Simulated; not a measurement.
# CaTi2: one candidate structure, part 3 of 3

Where does CaTi2 go from the start given, TbCd2 type (P6/mmm, No. 191)?

DFT PBE, scalar-relativistic, plane waves, PAW. The steps go on from the part before.

## 4. Relaxing cell and atoms

Input file input.yaml:

```yaml
crystal:
  lattice:
    - [4.9311328373, 0.0, 0.0]
    - [-2.4655664186, 4.2704863065, 0.0]
    - [0.0, 0.0, 3.1769740601]
  atoms:
    - { symbol: Ca, position: [0.0, 0.0, 0.0] }
    - { symbol: Ti, position: [0.3333333333, 0.6666666667, 0.5] }
    - { symbol: Ti, position: [0.6666666667, 0.3333333333, 0.5] }
basis:
  ecutwfc: 420
kpoints:
  mp_grid: { grid: [12, 12, 14] }
hamiltonian:
  xc: pbe
scf:
  occupations: { method: gaussian, width: 0.1 }
output:
  forces: true
  stress: true
  eigenvalues: true
relax:
  adjacent_minimum: "off"
  f_tol: 0.01
  max_steps: 80
  cell: { stress_tol: 0.05 }
```

On the command line:

```sh
$ dft run input.yaml --threads 1 --pin off --max-ram 2560MiB --backend cpu --events-out ev --progress --plain --runs-dir out
```

The log of the run, cut to the lines that bear on the results:

```text
Warning: RAYON_NUM_THREADS=1 ignored (pool sized by the plan → 1); use --threads N
[...]
Pseudopotentials: kind: paw
Pseudopotential: Ca, paw, valence charge 10, recommended cutoff 420 eV (normal), Ca.paw
Pseudopotential: Ti, paw, valence charge 12, recommended cutoff 420 eV (normal), Ti.paw
Functional definition: PBE
[...]
Crystal: 3 atoms, lattice volume = 66.902 Å³
[...]
  cell:  # Å, volume = 67.0954 Å³
    - [4.941545936407862, -2.892867074777761e-11, -1.2866802721868333e-33]
    - [-2.4707729681788786, 4.279504314911435, 1.757637938342444e-33]
    - [-8.289677003737295e-34, 8.289677003737295e-34, 3.172753913805446]
  atoms:
    - { symbol: Ca, position: [-5.817211439963912e-36, -4.635134868297006e-35, 4.118046071574423e-84] }
    - { symbol: Ti, position: [0.33333333333333337, 0.6666666666666669, 0.5] }
    - { symbol: Ti, position: [0.6666666666666666, 0.33333333333333337, 0.5] }
```

It took 1.8 min on 1 thread of AMD EPYC (Zen 3), shared host; peak memory 0.5 GiB.

Relaxation path:

| step | energy from step 1 (eV/cell) | largest force component (eV/Å) | pressure (GPa) | volume (Å³) |
| --- | --- | --- | --- | --- |
| 1 | 0.0000 | 0.0000 | 0.17 | 66.90 |
| 2 | -0.0002 | 0.0000 | -0.03 | 67.14 |
| 3 | -0.0002 | 0.0000 | 0.00 | 67.10 |
| 4 | -0.0002 | 0.0000 | 0.00 | 67.10 |

Step 1 is the start. Step 4 repeats the geometry before it on a plane-wave basis chosen anew for that cell, so its energy need not be comparable with the rows above.

|  | before | after | change |
| --- | --- | --- | --- |
| a (Å) | 4.931 | 4.942 | +0.2 % |
| b (Å) | 4.931 | 4.942 | +0.2 % |
| c (Å) | 3.177 | 3.173 | -0.1 % |
| volume (Å³/atom) | 22.30 | 22.37 | +0.3 % |
| shortest distance (Å) | 2.847 | 2.853 | +0.2 % |
| space group (0.01 Å) | P6/mmm | P6/mmm | same |

The run keeps the 24 symmetry operations of the start, so it could not have lowered the symmetry.

## 5. Results

This closing draws on all 3 parts. Changes of volume or cell count from the first structure of part 1.

Formation energies count from the elements, computed with the same settings in runs not shown here.

| quantity | value |
| --- | --- |
| cell | a = 4.942 Å, b = 4.942 Å, c = 3.173 Å, α = 90.00°, β = 90.00°, γ = 120.00° |
| space group | P6/mmm (No. 191) |
| volume | 22.37 Å³/atom |
| gap on the mesh | none (metal) |
| formation energy from the elements | +0.596 eV/atom |

In words: The space group stayed P6/mmm, and from the first guess the volume went from 17.67 to 22.37 Å³/atom. The formation energy of +0.60 eV/atom is positive, so the elements lie lower than this structure; another structure of the compound can lie lower.
